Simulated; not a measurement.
# Li+ with C2H3N: structure and interaction energy

The task here is to estimate one member of a computed series from the others.

The runs use an electronic-structure code, Gaussian basis; PBE0-D4 structure, single points in def2-TZVPPD.

Levels: PBE-D4, revPBE-D4, BLYP-D4, r2SCAN-D4, B97M-V, PBE0-D4, B3LYP-D4, HSE06-D4, wB97X-V, wB97M-V, B2PLYP, Hartree-Fock, MP2, CCSD, CCSD(T). The reference is CCSD(T) extrapolated to the basis limit.

Correlated methods freeze the cores. The outer core shell of Li, Na, Mg and K is correlated. B3LYP uses VWN-RPA correlation. B2PLYP carries no dispersion term here.

164 further runs of the same task are left out: 1 that didn't finish, 163 set aside as unsound or not needed.

### The system as given

The pair, from a GFN2-xTB docking trial: 7 atoms, charge 1, spin multiplicity 1.

Atoms are counted from 1 here; the program's logs count them from 0.

Bond lengths: Li1–N4 1.862 Å, C2–C3 1.411 Å, C2–H5 1.091 Å, C2–H6 1.091 Å, C2–H7 1.091 Å, C3–N4 1.150 Å. Angles: C3–C2–H5 109.8°, C3–C2–H6 109.8°, C3–C2–H7 109.9°, H5–C2–H6 109.1°, H5–C2–H7 109.1°, H6–C2–H7 109.1°, C2–C3–N4 179.9°, Li1–N4–C3 179.9°.

Coordinates:

```
Li   -0.5459   -0.6055   -3.2820
C     0.1685    0.1862    1.0096
C    -0.0607   -0.0671   -0.3590
N    -0.2468   -0.2716   -1.4750
H    -0.1371    1.2050    1.2533
H    -0.4071   -0.5143    1.6166
H     1.2291    0.0673    1.2364
```

Atoms 1 to 1 are fragment A (Li+), the rest fragment B (C2H3N).

Set-up of the first run:

The input, pre/in.yaml:

```yaml
crystal:
  periodic: [false, false, false]
  atoms:
    - {symbol: Li, position_ang: [-0.545900, -0.605500, -3.282000]}
    - {symbol: C, position_ang: [0.168500, 0.186200, 1.009600]}
    - {symbol: C, position_ang: [-0.060700, -0.067100, -0.359000]}
    - {symbol: N, position_ang: [-0.246800, -0.271600, -1.475000]}
    - {symbol: H, position_ang: [-0.137100, 1.205000, 1.253300]}
    - {symbol: H, position_ang: [-0.407100, -0.514300, 1.616600]}
    - {symbol: H, position_ang: [1.229100, 0.067300, 1.236400]}
basis:
  gaussian: {orbitals: def2-SVP}
total_charge: 1
hamiltonian: {xc: pbe, dispersion: d4}
relax: {f_tol: 0.03, max_steps: 250}
```

On the command line:

```sh
dft run in.yaml --threads 2 --pin off --events-out ev --progress --plain --max-ram 5222MiB
```

Steps of the session up to this table: A first relaxation in a small basis; Relaxation at PBE0-D4; wB97X-V/def2-TZVPPD; wB97M-V/def2-TZVPPD; B2PLYP/def2-TZVPPD; B97M-V/def2-TZVPPD; CCSD(T)/def2-TZVPPD; MP2/def2-QZVPPD; Hartree-Fock/STO-3G; SPW92/def2-SVP; wB97M-V/def2-SVP; CCSD(T)/def2-SVP; Vibrations of the pair.

One table of the session follows, with a row left open; its other results are not shown here.

```
      method  interaction (meV)
      PBE-D4              -1993
   revPBE-D4              -1951
     BLYP-D4              -2012
   r2SCAN-D4              -1925
      B97M-V              -1958
     PBE0-D4              -2002
    B3LYP-D4              -2028
    HSE06-D4              -2002
     wB97X-V              -1958
     wB97M-V              -1956
      B2PLYP              -1968
Hartree-Fock              -1975
         MP2              -1864
        CCSD              -1882
     CCSD(T)                  ?
 CCSD(T)/CBS              -1897
```

Q: Estimate the row for CCSD(T) from the others.

As computed: interaction (meV): -1869. In the column «interaction (meV)» it lies between CCSD (-1882) and MP2 (-1864).

Among the levels timed on like hardware and quicker than the yardstick, those that no quicker one beats, quickest first: revPBE-D4 (4.5 s, -55 meV); r2SCAN-D4 (8.2 s, -29 meV); CCSD(T) (66 s, +27 meV).

For cost: CCSD(T) gets within 27 meV in 66 s, where CCSD(T)/CBS took 97 s; the quickest level in the cost chart, revPBE-D4, takes 4.5 s and misses by 55 meV.

To keep in mind: A lower arrangement may exist.

Hardware used for the timed runs behind this: 2 threads of Arm Neoverse V2. The hosts were shared, and the program was a development build.
